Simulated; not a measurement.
# Cu3O: candidate structures, part 3 of 4

Aim: relax 2 candidate structures of Cu3O by the same steps and rank them by energy.

DFT PBE, scalar-relativistic, plane waves, PAW. The steps go on from the part before.

### Step 9. Relaxing cell and atoms (candidate B)

input.yaml

```yaml
crystal:
  lattice:
    - [3.5388856662, 0.0, 0.0]
    - [0.0, 3.5388856662, 0.0]
    - [0.0, 0.0, 3.5025108609]
  atoms:
    - { symbol: Cu, position: [0.0, 0.5, 0.5] }
    - { symbol: Cu, position: [0.5, 0.0, 0.5] }
    - { symbol: Cu, position: [0.5, 0.5, 0.0] }
    - { symbol: O, position: [0.0, 0.0, 0.0] }
basis:
  ecutwfc: 420
kpoints:
  mp_grid: { grid: [14, 14, 14] }
hamiltonian:
  xc: pbe
scf:
  occupations: { method: gaussian, width: 0.1 }
output:
  forces: true
  stress: true
  eigenvalues: true
relax:
  adjacent_minimum: "off"
  f_tol: 0.01
  max_steps: 80
  cell: { stress_tol: 0.05 }
```

On the command line:

```bash
$ dft run input.yaml --threads 1 --pin off --max-ram 2560MiB --backend cpu --events-out ev --progress --plain --runs-dir out
```

What it wrote:

```text
Warning: RAYON_NUM_THREADS=1 ignored (pool sized by the plan → 1); use --threads N
Engine: dft, x86_64-unknown-linux-gnu
Pseudopotentials: kind: paw
Pseudopotential: Cu, paw, valence charge 19, recommended cutoff 420 eV (normal), Cu.paw
Pseudopotential: O, paw, valence charge 6, recommended cutoff 420 eV (normal), O.paw
Functional definition: PBE
  parameter kappa = 0.804
  parameter beta = 0.06672455060314922
  exchange = pbe_x(kappa = kappa, mu = beta*pi^2/3)
  correlation = pbe_c(beta = beta)
Crystal: 4 atoms, lattice volume = 43.864 Å³
Basis set: ecut = 420 eV, 847 PW (Γ), exchange–correlation on 48×48×48 points (8 copies of the dense FFT grid, shifted against one another)
Bands: 38, of which v1, the nominal top of the filled ones, is band 32 counted from 1 (31 counted from 0)
Symmetry: 16 space group operations
Space group: P4/mmm (ITA 123), of the structure as read, at distance tolerance 3.5e-5 Å
k-points: 288 of 2744
Non-local potential: Cu, projectors of the file, l = 0: 3, l = 1: 2, l = 2: 3, l = 3: 1
Non-local potential: O, projectors of the file, l = 0: 2, l = 1: 2, l = 2: 1
PAW form: soft (Blöchl's): semilocal exchange-correlation on the pseudo side does not see the compensation charge
PAW one-centre angular grid: Cu, 590 points (default); XC on 64 Gauss nodes
PAW one-centre angular grid: O, 110 points (default); XC on 64 Gauss nodes
Initial density: superposition of atomic densities (neutral atoms: chi_scale 0, normalization atom), corrected by the library's trained network
Initial wavefunctions: pseudopotential atomic-orbital guess
Functional: x = pbe(κ = 0.804, μ = 0.2195149727645171), c = pbe(β = 0.06672455060314922)
SCF iter   1: F=—  HF=-20439.497903 eV  |F-HF|=—  |Δ(HF+E_count)|=         —  Δρ=1.76e-2  dr2=1.70e-1  ethr=1.77e-3  ⟨swp⟩=5.2  Hψ=35043  notcnv=0  defer=58
preconditioner: auto → Kerker (q_TF=auto, 2.898 Å⁻¹)  [metal: Δε(μ)=0.011 eV  Ē_g=9.753 eV  σ=0.100 eV  W_gap=0.06  n_scr=18 (ndim 8)  ℏωp=35.0 eV  f_vac=0.000  D(μ)=0.92/eV (n_scr^D=6)]
SCF iter   2: F=—  HF=-20439.480013 eV  |F-HF|=—  |Δ(HF+E_count)|=   1.79e-2  Δρ=8.40e-3  dr2=5.17e-2  ethr=2.70e-4  ⟨swp⟩=1.1  Hψ=13293  notcnv=0  defer=79
SCF iter   3: F=—  HF=-20439.471458 eV  |F-HF|=—  |Δ(HF+E_count)|=   8.56e-3  Δρ=3.19e-3  dr2=5.59e-3  ethr=8.21e-5  ⟨swp⟩=1.6  Hψ=11601  notcnv=0  defer=79
SCF iter   4: F=—  HF=-20439.470222 eV  |F-HF|=—  |Δ(HF+E_count)|=   1.24e-3  Δρ=1.33e-3  dr2=8.42e-4  ethr=8.87e-6  ⟨swp⟩=2.0  Hψ=14720  notcnv=0  defer=79
SCF iter   5: F=—  HF=-20439.469938 eV  |F-HF|=—  |Δ(HF+E_count)|=   2.83e-4  Δρ=2.49e-4  dr2=3.61e-5  ethr=1.34e-6  ⟨swp⟩=2.0  Hψ=16035  notcnv=0  defer=80
SCF iter   6: F=—  HF=-20439.469839 eV  |F-HF|=—  |Δ(HF+E_count)|=   9.97e-5  Δρ=7.10e-5  dr2=2.57e-6  ethr=5.74e-8  ⟨swp⟩=2.0  Hψ=15801  notcnv=0  defer=89
SCF iter   7: F=—  HF=-20439.469838 eV  |F-HF|=—  |Δ(HF+E_count)|=   4.57e-7  Δρ=6.12e-5  dr2=1.26e-6  ethr=4.08e-9  ⟨swp⟩=2.1  Hψ=18578  notcnv=0  defer=89
SCF iter   8: F=—  HF=-20439.469838 eV  |F-HF|=—  |Δ(HF+E_count)|=   1.59e-7  Δρ=3.10e-5  dr2=2.88e-7  ethr=2.00e-9  ⟨swp⟩=2.0  Hψ=15121  notcnv=0  defer=89
SCF iter   9: F=-20439.469838 eV  HF=-20439.469838 eV  |F-HF|=3.46e-10  |Δ(HF+E_count)|=   5.15e-8  Δρ=6.50e-6  dr2=1.67e-8  ethr=1.59e-10  ⟨swp⟩=7.9  Hψ=42944  notcnv=0
SCF 1 converged in 9 iterations: F = -20439.469838 eV  dr2 = 1.67e-8
relax step   1: F+E_penalty+E_count = -20439.46983789 eV  Δ(F+E_penalty+E_count) = +0.000e0 eV  max|allowed force component| = 5.995e-29 eV/Å  Δτ_max = 0.0000 Å  P = +2.087 GPa  Ω = 43.864 Å³  (9 SCF iters, dr2 threshold 1.00e-7 eV, accepted)
Crystal: 4 atoms, lattice volume = 44.210 Å³
Basis set: ecut = 420 eV, 863 PW (Γ), exchange–correlation on 48×48×48 points (8 copies of the dense FFT grid, shifted against one another)
Initial density: handed on by an earlier stage of this run
Initial wavefunctions: those handed on with the density
iter 1 solved again at ethr=7.02e-7 eV; its pass at ethr=3.10e-3 eV (dr2=4.42e-4 eV) is discarded
SCF iter   1: F=—  HF=-20439.472469 eV  |F-HF|=—  |Δ(HF+E_count)|=         —  Δρ=1.25e-3  dr2=5.20e-4  ethr=7.02e-7  ⟨swp⟩=2.0  Hψ=46039  notcnv=0
preconditioner: auto → Kerker (q_TF=auto, 2.894 Å⁻¹)  [metal: Δε(μ)=0.009 eV  Ē_g=9.667 eV  σ=0.100 eV  W_gap=0.05  n_scr=18 (ndim 8)  ℏωp=34.9 eV  f_vac=0.000  D(μ)=1.22/eV (n_scr^D=6)]
SCF iter   2: F=—  HF=-20439.472366 eV  |F-HF|=—  |Δ(HF+E_count)|=   1.03e-4  Δρ=4.02e-4  dr2=1.19e-4  ethr=7.02e-7  ⟨swp⟩=2.7  Hψ=16094  notcnv=0
SCF iter   3: F=—  HF=-20439.472247 eV  |F-HF|=—  |Δ(HF+E_count)|=   1.18e-4  Δρ=2.24e-4  dr2=3.61e-5  ethr=1.88e-7  ⟨swp⟩=1.0  Hψ=10944  notcnv=0
SCF iter   4: F=—  HF=-20439.472240 eV  |F-HF|=—  |Δ(HF+E_count)|=   7.61e-6  Δρ=1.06e-4  dr2=7.62e-6  ethr=5.73e-8  ⟨swp⟩=2.2  Hψ=13667  notcnv=0
SCF iter   5: F=—  HF=-20439.472237 eV  |F-HF|=—  |Δ(HF+E_count)|=   2.51e-6  Δρ=2.27e-5  dr2=2.92e-7  ethr=1.21e-8  ⟨swp⟩=2.0  Hψ=13927  notcnv=0
SCF iter   6: F=-20439.472237 eV  HF=-20439.472237 eV  |F-HF|=6.78e-8  |Δ(HF+E_count)|=   1.80e-7  Δρ=1.48e-5  dr2=7.63e-8  ethr=4.64e-10  ⟨swp⟩=4.1  Hψ=34149  notcnv=0
SCF 2 converged in 6 iterations: F = -20439.472237 eV  dr2 = 7.63e-8
relax step   2: F+E_penalty+E_count = -20439.47223735 eV  Δ(F+E_penalty+E_count) = -2.399e-3 eV  max|allowed force component| = 2.587e-28 eV/Å  Δτ_max = 0.0000 Å  P = +0.940 GPa  Ω = 44.210 Å³  energy of the carried Pulay correction = -8.568e-4 eV  (6 SCF iters, dr2 threshold 4.00e-7 eV, accepted)
Crystal: 4 atoms, lattice volume = 44.497 Å³
Basis set: ecut = 420 eV, 879 PW (Γ), exchange–correlation on 48×48×48 points (8 copies of the dense FFT grid, shifted against one another)
iter 1 solved again at ethr=5.01e-7 eV; its pass at ethr=3.10e-3 eV (dr2=3.16e-4 eV) is discarded
SCF iter   1: F=—  HF=-20439.472586 eV  |F-HF|=—  |Δ(HF+E_count)|=         —  Δρ=1.05e-3  dr2=3.70e-4  ethr=5.01e-7  ⟨swp⟩=2.0  Hψ=45773  notcnv=0
preconditioner: auto → Kerker (q_TF=auto, 2.891 Å⁻¹)  [metal: Δε(μ)=0.008 eV  Ē_g=9.620 eV  σ=0.100 eV  W_gap=0.04  n_scr=18 (ndim 8)  ℏωp=34.8 eV  f_vac=0.000  D(μ)=1.23/eV (n_scr^D=6)]
SCF iter   2: F=—  HF=-20439.472423 eV  |F-HF|=—  |Δ(HF+E_count)|=   1.63e-4  Δρ=3.37e-4  dr2=8.41e-5  ethr=5.01e-7  ⟨swp⟩=2.6  Hψ=15779  notcnv=0
SCF iter   3: F=—  HF=-20439.472403 eV  |F-HF|=—  |Δ(HF+E_count)|=   2.02e-5  Δρ=1.89e-4  dr2=2.57e-5  ethr=1.33e-7  ⟨swp⟩=1.0  Hψ=10944  notcnv=0
SCF iter   4: F=—  HF=-20439.472397 eV  |F-HF|=—  |Δ(HF+E_count)|=   5.50e-6  Δρ=8.86e-5  dr2=5.45e-6  ethr=4.08e-8  ⟨swp⟩=2.1  Hψ=13320  notcnv=0
iter 5 did not close the SCF: its close was put off for the readings that it lacked (scf_convergence_deferred on its scf_iter line)
SCF iter   5: F=-20439.472395 eV  HF=-20439.472396 eV  |F-HF|=2.25e-7  |Δ(HF+E_count)|=   1.77e-6  Δρ=2.27e-5  dr2=2.57e-7  ethr=8.64e-9  ⟨swp⟩=2.0  Hψ=13937  notcnv=0
SCF iter   6: F=-20439.472396 eV  HF=-20439.472396 eV  |F-HF|=9.32e-8  |Δ(HF+E_count)|=   1.21e-7  Δρ=1.59e-5  dr2=8.25e-8  ethr=4.08e-10  ⟨swp⟩=2.1  Hψ=37018  notcnv=0
SCF 3 converged in 6 iterations: F = -20439.472396 eV  dr2 = 8.25e-8
relax step   3: F+E_penalty+E_count = -20439.47239566 eV  Δ(F+E_penalty+E_count) = -1.583e-4 eV  max|allowed force component| = 1.294e-28 eV/Å  Δτ_max = 0.0000 Å  P = +0.022 GPa  Ω = 44.497 Å³  energy of the carried Pulay correction = -1.565e-3 eV  (6 SCF iters, dr2 threshold 4.00e-7 eV, accepted)
Crystal: 4 atoms, lattice volume = 44.505 Å³
iter 1 solved again at ethr=3.61e-9 eV; its pass at ethr=3.10e-3 eV (dr2=2.28e-6 eV) is discarded
SCF iter   1: F=—  HF=-20439.472473 eV  |F-HF|=—  |Δ(HF+E_count)|=         —  Δρ=7.00e-5  dr2=2.20e-6  ethr=3.61e-9  ⟨swp⟩=2.0  Hψ=44938  notcnv=0
preconditioner: auto → Kerker (q_TF=auto, 2.891 Å⁻¹)  [metal: Δε(μ)=0.008 eV  Ē_g=9.614 eV  σ=0.100 eV  W_gap=0.04  n_scr=18 (ndim 8)  ℏωp=34.8 eV  f_vac=0.000  D(μ)=1.22/eV (n_scr^D=6)]
SCF iter   2: F=—  HF=-20439.472382 eV  |F-HF|=—  |Δ(HF+E_count)|=   9.06e-5  Δρ=2.18e-5  dr2=4.11e-7  ethr=3.49e-9  ⟨swp⟩=1.0  Hψ=10954  notcnv=0
SCF iter   3: F=—  HF=-20439.472382 eV  |F-HF|=—  |Δ(HF+E_count)|=   9.87e-8  Δρ=1.82e-5  dr2=2.30e-7  ethr=6.52e-10  ⟨swp⟩=2.3  Hψ=15326  notcnv=0
SCF iter   4: F=—  HF=-20439.472382 eV  |F-HF|=—  |Δ(HF+E_count)|=   4.16e-8  Δρ=6.17e-6  dr2=2.45e-8  ethr=3.65e-10  ⟨swp⟩=1.3  Hψ=11061  notcnv=0
iter 5 did not close the SCF: its close was put off for the readings that it lacked (scf_convergence_deferred on its scf_iter line)
SCF iter   5: F=-20439.472382 eV  HF=-20439.472382 eV  |F-HF|=6.70e-9  |Δ(HF+E_count)|=   3.68e-9  Δρ=4.42e-6  dr2=5.77e-9  ethr=3.89e-11  ⟨swp⟩=2.0  Hψ=15551  notcnv=0
SCF iter   6: F=-20439.472382 eV  HF=-20439.472382 eV  |F-HF|=5.75e-10  |Δ(HF+E_count)|=   2.16e-9  Δρ=1.12e-6  dr2=5.29e-10  ethr=9.17e-12  ⟨swp⟩=2.1  Hψ=36191  notcnv=0
SCF 4 converged in 6 iterations: F = -20439.472382 eV  dr2 = 5.29e-10
relax step   4: F+E_penalty+E_count = -20439.47238195 eV  Δ(F+E_penalty+E_count) = +1.372e-5 eV  max|allowed force component| = 2.682e-29 eV/Å  Δτ_max = 0.0000 Å  P = -0.005 GPa  Ω = 44.505 Å³  energy of the carried Pulay correction = -1.584e-3 eV  (6 SCF iters, dr2 threshold 1.29e-8 eV, accepted)
Crystal: 4 atoms, lattice volume = 44.522 Å³
iter 1 solved again at ethr=7.71e-8 eV; its pass at ethr=3.10e-3 eV (dr2=4.86e-5 eV) is discarded
SCF iter   1: F=—  HF=-20439.472463 eV  |F-HF|=—  |Δ(HF+E_count)|=         —  Δρ=2.91e-4  dr2=4.51e-5  ethr=7.71e-8  ⟨swp⟩=2.0  Hψ=45034  notcnv=0
preconditioner: auto → Kerker (q_TF=auto, 2.891 Å⁻¹)  [metal: Δε(μ)=0.005 eV  Ē_g=9.611 eV  σ=0.100 eV  W_gap=0.03  n_scr=18 (ndim 8)  ℏωp=34.8 eV  f_vac=0.000  D(μ)=1.22/eV (n_scr^D=6)]
SCF iter   2: F=—  HF=-20439.472372 eV  |F-HF|=—  |Δ(HF+E_count)|=   9.02e-5  Δρ=1.08e-4  dr2=1.05e-5  ethr=7.16e-8  ⟨swp⟩=1.0  Hψ=10944  notcnv=0
SCF iter   3: F=—  HF=-20439.472366 eV  |F-HF|=—  |Δ(HF+E_count)|=   6.64e-6  Δρ=8.41e-5  dr2=5.24e-6  ethr=1.67e-8  ⟨swp⟩=2.6  Hψ=16149  notcnv=0
SCF iter   4: F=—  HF=-20439.472365 eV  |F-HF|=—  |Δ(HF+E_count)|=   1.17e-6  Δρ=2.32e-5  dr2=3.41e-7  ethr=8.32e-9  ⟨swp⟩=1.0  Hψ=10951  notcnv=0
SCF iter   5: F=—  HF=-20439.472364 eV  |F-HF|=—  |Δ(HF+E_count)|=   4.23e-8  Δρ=1.86e-5  dr2=9.80e-8  ethr=5.41e-10  ⟨swp⟩=2.0  Hψ=15741  notcnv=0
SCF iter   6: F=—  HF=-20439.472364 eV  |F-HF|=—  |Δ(HF+E_count)|=   1.40e-8  Δρ=6.36e-6  dr2=1.36e-8  ethr=1.56e-10  ⟨swp⟩=2.0  Hψ=16513  notcnv=0
SCF iter   7: F=—  HF=-20439.472364 eV  |F-HF|=—  |Δ(HF+E_count)|=  8.00e-11  Δρ=2.05e-6  dr2=1.85e-9  ethr=2.16e-11  ⟨swp⟩=2.0  Hψ=15930  notcnv=0
SCF iter   8: F=—  HF=-20439.472364 eV  |F-HF|=—  |Δ(HF+E_count)|=  4.04e-10  Δρ=5.49e-7  dr2=9.11e-11  ethr=2.94e-12  ⟨swp⟩=2.0  Hψ=16490  notcnv=0
SCF iter   9: F=-20439.472364 eV  HF=-20439.472364 eV  |F-HF|=1.09e-11  |Δ(HF+E_count)|=  5.46e-11  Δρ=1.42e-7  dr2=8.18e-12  ethr=1.00e-12  ⟨swp⟩=4.0  Hψ=35628  notcnv=0
SCF 5 converged in 9 iterations: F = -20439.472364 eV  dr2 = 8.18e-12
relax step   5: F+E_penalty+E_count = -20439.47236445 eV  Δ(F+E_penalty+E_count) = +1.750e-5 eV  max|allowed force component| = 2.248e-29 eV/Å  Δτ_max = 0.0000 Å  P = -0.058 GPa  Ω = 44.522 Å³  energy of the carried Pulay correction = -1.624e-3 eV  (9 SCF iters, accepted)
Crystal: 4 atoms, lattice volume = 44.511 Å³
iter 1 solved again at ethr=4.06e-8 eV; its pass at ethr=3.10e-3 eV (dr2=2.56e-5 eV) is discarded
SCF iter   1: F=—  HF=-20439.472500 eV  |F-HF|=—  |Δ(HF+E_count)|=         —  Δρ=2.09e-4  dr2=2.36e-5  ethr=4.06e-8  ⟨swp⟩=2.0  Hψ=44974  notcnv=0
preconditioner: auto → Kerker (q_TF=auto, 2.891 Å⁻¹)  [metal: Δε(μ)=0.016 eV  Ē_g=9.607 eV  σ=0.100 eV  W_gap=0.09  n_scr=18 (ndim 8)  ℏωp=34.8 eV  f_vac=0.000  D(μ)=1.22/eV (n_scr^D=6)]
SCF iter   2: F=—  HF=-20439.472411 eV  |F-HF|=—  |Δ(HF+E_count)|=   8.85e-5  Δρ=7.83e-5  dr2=5.58e-6  ethr=3.75e-8  ⟨swp⟩=1.0  Hψ=10944  notcnv=0
SCF iter   3: F=—  HF=-20439.472405 eV  |F-HF|=—  |Δ(HF+E_count)|=   6.16e-6  Δρ=6.08e-5  dr2=2.74e-6  ethr=8.85e-9  ⟨swp⟩=2.5  Hψ=15656  notcnv=0
SCF iter   4: F=—  HF=-20439.472405 eV  |F-HF|=—  |Δ(HF+E_count)|=   4.38e-7  Δρ=1.73e-5  dr2=1.67e-7  ethr=4.36e-9  ⟨swp⟩=1.0  Hψ=10968  notcnv=0
SCF iter   5: F=—  HF=-20439.472405 eV  |F-HF|=—  |Δ(HF+E_count)|=   3.29e-8  Δρ=7.77e-6  dr2=2.02e-8  ethr=2.66e-10  ⟨swp⟩=2.2  Hψ=15766  notcnv=0
SCF iter   6: F=-20439.472405 eV  HF=-20439.472405 eV  |F-HF|=8.50e-9  |Δ(HF+E_count)|=   3.37e-9  Δρ=4.65e-6  dr2=6.32e-9  ethr=2.05e-11  ⟨swp⟩=4.0  Hψ=37572  notcnv=0
SCF 6 converged in 6 iterations: F = -20439.472405 eV  dr2 = 6.32e-9
relax step   6: F+E_penalty+E_count = -20439.47240475 eV  Δ(F+E_penalty+E_count) = -4.030e-5 eV  max|allowed force component| = 1.982e-29 eV/Å  Δτ_max = 0.0000 Å  P = -0.025 GPa  Ω = 44.511 Å³  energy of the carried Pulay correction = -1.597e-3 eV  (6 SCF iters, dr2 threshold 1.29e-8 eV, accepted)
Initial wavefunctions: pseudopotential atomic-orbital guess (no wavefunctions were taken with the density)
iter 1 solved again at ethr=1.02e-8 eV; its pass at ethr=3.10e-3 eV (dr2=6.43e-6 eV) is discarded
SCF iter   1: F=—  HF=-20439.473426 eV  |F-HF|=—  |Δ(HF+E_count)|=         —  Δρ=6.53e-4  dr2=4.61e-6  ethr=1.02e-8  ⟨swp⟩=3.0  Hψ=66917  notcnv=0
preconditioner: auto → Kerker (q_TF=auto, 2.891 Å⁻¹)  [metal: Δε(μ)=0.015 eV  Ē_g=9.607 eV  σ=0.100 eV  W_gap=0.08  n_scr=18 (ndim 8)  ℏωp=34.8 eV  f_vac=0.000  D(μ)=1.22/eV (n_scr^D=6)]
SCF iter   2: F=—  HF=-20439.473890 eV  |F-HF|=—  |Δ(HF+E_count)|=   4.64e-4  Δρ=3.33e-4  dr2=1.31e-6  ethr=7.32e-9  ⟨swp⟩=1.1  Hψ=10986  notcnv=0
SCF iter   3: F=—  HF=-20439.474070 eV  |F-HF|=—  |Δ(HF+E_count)|=   1.80e-4  Δρ=2.16e-5  dr2=2.36e-8  ethr=2.09e-9  ⟨swp⟩=2.0  Hψ=14287  notcnv=0
SCF iter   4: F=—  HF=-20439.474070 eV  |F-HF|=—  |Δ(HF+E_count)|=   4.77e-7  Δρ=5.32e-6  dr2=9.74e-9  ethr=3.75e-11  ⟨swp⟩=2.0  Hψ=20058  notcnv=0
SCF iter   5: F=—  HF=-20439.474070 eV  |F-HF|=—  |Δ(HF+E_count)|=   1.22e-9  Δρ=1.23e-6  dr2=6.18e-10  ethr=1.55e-11  ⟨swp⟩=2.2  Hψ=14694  notcnv=0
SCF iter   6: F=-20439.474070 eV  HF=-20439.474070 eV  |F-HF|=1.56e-10  |Δ(HF+E_count)|=  3.78e-10  Δρ=4.16e-7  dr2=2.80e-11  ethr=1.00e-12  ⟨swp⟩=3.0  Hψ=42834  notcnv=0
SCF 7 converged in 6 iterations: F = -20439.474070 eV  dr2 = 2.80e-11
relax step   7: F+E_penalty+E_count = -20439.47407031 eV  Δ(F+E_penalty+E_count) = -1.666e-3 eV  max|allowed force component| = 2.081e-29 eV/Å  Δτ_max = 0.0000 Å  P = +0.013 GPa  Ω = 44.511 Å³  stress off target by 4.01e-2 GPa  SCF on the basis re-selected at this cell (its energy is not comparable with the rows above)  (6 SCF iters)
basis re-selected at this cell: Δ(F+E_penalty+E_count) = -1.666e-3 eV, ΔP = +0.038 GPa vs the last step (what re-selecting the basis moved, of the pressure what is left beyond the Pulay correction that the steps carried, after the strain that the cell walked since its last selection, with what the two solves' SCF thresholds leave and, on support functions, any second-order correction that the steps lacked; it is no measure of the basis error at this ecutwfc). This SCF's stress stands 4.01e-2 GPa from its target on what of the cell is left free (relax.cell.stress_tol is 5.00e-2 GPa) and its largest allowed force component is 2.08e-29 eV/Å (relax.f_tol is 1.00e-2 eV/Å): within both
SCF converged after 6 iterations
Free energy (F): -20439.474070 eV
Harris-Foulkes:  -20439.474070 eV  (|F-HF|=1.56e-10)
Internal energy: -20439.467970 eV  (E = F + TS)
E sigma→0 (E₀):  -20439.471020 eV
Entropy (-TS):   -0.006101 eV (-1.525 meV/atom)
Fermi energy:    13.934812 eV
--- Per-component energies (eV) ---
  E_band       = -1157.803874
  E_kinetic    = 1070.295941
  E_local      = -13239.177373  (includes V_loc(G=0)·N_el)
  E_nonlocal   = 1238.337015
  E_hartree    = 5814.773190
  E_xc         = -338.243267
  E_vxc        = -435.220709  (∫ρ·V_xc dr)
  E_paw        = -5162.592980  (= ΣΔE_a)
  E_vpaw       = -1421.588219  (= ΣTr[D̂ρ^β])
  E_aug_tail   = 0.003211  (compensation charges beyond the density's cutoff)
  E_ewald      = -9822.863707
  E_smearing   = -0.006101  (= −TS)
  E_closure    = -0.000000  (closes the sum)
  Σ components = -20439.474070   (vs F -20439.474070, Δ=0.00e0)
--- Forces (eV/Å), atoms counted from 1 ---
  atom   1  Cu     0.00000000     0.00000000     0.00000000
  atom   2  Cu     0.00000000     0.00000000     0.00000000
  atom   3  Cu     0.00000000     0.00000000     0.00000000
  atom   4  O     -0.00000000    -0.00000000     0.00000000
  max |Σ_I F_I| component: 5.44e-29 eV/Å
--- Stress (GPa, compression-positive) ---
       -0.000828       0.000000       0.000000
        0.000000      -0.000828       0.000000
        0.000000       0.000000       0.040128
  P = ⅓ Tr σ = 0.0128 GPa (0.128 kbar)
--- Band table (eV; the first three rows and the last of 288) ---
  k-point 0: bands = ["-97.7685", "-97.7503", "-97.7499", "-55.2930", "-55.2930", "-55.2906", "-55.0790", "-55.0790", "-55.0781", "-55.0764", "-55.0764", "-55.0762", "-3.9609", "7.5496", "10.6478", "10.6478", "10.6510", "10.6710", "10.6710", "10.6990", "10.7989", "10.8152", "11.0512", "12.4716", "12.4716", "12.4757", "12.7965", "12.8129", "13.3010", "13.3481", "13.3620", "13.3620", "19.7580", "19.7580", "19.8356", "21.7736", "21.8653", "27.4082"]
  k-point 1: bands = ["-97.7683", "-97.7503", "-97.7501", "-55.2927", "-55.2927", "-55.2901", "-55.0792", "-55.0792", "-55.0786", "-55.0765", "-55.0765", "-55.0763", "-3.9501", "7.5518", "10.2993", "10.4933", "10.4933", "10.6601", "10.8168", "10.8168", "10.8302", "10.9307", "11.3850", "12.4659", "12.5149", "12.5149", "12.7957", "12.7970", "13.2826", "13.3212", "13.3212", "13.3481", "19.2863", "19.8061", "19.8061", "21.7976", "22.3971", "27.5679"]
  k-point 2: bands = ["-97.7677", "-97.7507", "-97.7502", "-55.2920", "-55.2920", "-55.2888", "-55.0802", "-55.0797", "-55.0797", "-55.0767", "-55.0767", "-55.0764", "-3.9196", "7.5412", "9.9007", "10.3270", "10.3270", "10.6863", "10.9211", "10.9654", "10.9654", "11.0182", "11.8528", "12.4380", "12.6285", "12.6285", "12.7489", "12.7978", "13.2107", "13.2107", "13.2282", "13.3482", "18.2990", "19.9387", "19.9387", "21.8707", "23.3312", "28.0453"]
  k-point 287: bands = ["-97.7562", "-97.7562", "-97.7561", "-55.3603", "-55.2450", "-55.2419", "-55.1228", "-55.1228", "-55.1208", "-55.0447", "-55.0445", "-55.0445", "-3.5265", "9.6250", "9.6355", "9.6355", "10.0891", "10.0891", "10.0950", "11.5823", "11.6733", "11.6954", "11.6954", "12.2864", "12.2907", "12.2907", "12.7388", "12.7488", "13.2480", "13.2480", "13.2547", "13.3998", "18.2431", "18.2431", "18.2538", "20.2417", "20.2417", "20.3088"]
--- Relaxed structure (6 steps of the walk, 6 accepted, 1 SCFs on fresh bases) ---
  F+E_penalty+E_count = -20439.47407031 eV   max|allowed force component| = 2.081e-29 eV/Å   (the final SCF, on the basis selected at the relaxed cell)
  cell:  # Å, volume = 44.5115 Å³
    - [3.549642567760872, 4.831435373337818e-35, 0.0]
    - [4.831435373337818e-35, 3.549642567760872, 0.0]
    - [0.0, 0.0, 3.5326676288112187]
  atoms:
    - { symbol: Cu, position: [3.9527648232291504e-36, 0.5, 0.5] }
    - { symbol: Cu, position: [0.5, 3.2220015785985476e-37, 0.5] }
    - { symbol: Cu, position: [0.5, 0.5, 0.0] }
    - { symbol: O, position: [-1.6807554626503787e-36, 2.8234034451636795e-37, 0.0] }
```

Run time: 5.3 min. Hardware: 1 thread of an x86-64 CPU, shared host; peak memory 0.63 GiB.

The steps of the relaxation:

| step | energy from step 1 (eV/cell) | largest force component (eV/Å) | pressure (GPa) | volume (Å³) |
| --- | --- | --- | --- | --- |
| 1 | 0.0000 | 0.0000 | 2.09 | 43.86 |
| 2 | -0.0024 | 0.0000 | 0.94 | 44.21 |
| 3 | -0.0026 | 0.0000 | 0.02 | 44.50 |
| 4 | -0.0025 | 0.0000 | 0.00 | 44.51 |
| 5 | -0.0025 | 0.0000 | -0.06 | 44.52 |
| 6 | -0.0026 | 0.0000 | -0.03 | 44.51 |
| 7 | -0.0042 | 0.0000 | 0.01 | 44.51 |

Step 1 is the start. Step 7 repeats the geometry before it on a plane-wave basis chosen anew for that cell, so its energy need not be comparable with the rows above.

|  | before | after | change |
| --- | --- | --- | --- |
| a (Å) | 3.539 | 3.550 | +0.3 % |
| b (Å) | 3.539 | 3.550 | +0.3 % |
| c (Å) | 3.503 | 3.533 | +0.9 % |
| volume (Å³/atom) | 10.97 | 11.13 | +1.5 % |
| shortest distance (Å) | 2.490 | 2.504 | +0.6 % |
| space group (0.01 Å) | P4/mmm | P4/mmm | same |

The run keeps the 16 symmetry operations of the start, so it could not have lowered the symmetry.

(Continued in part 4 of 4.)
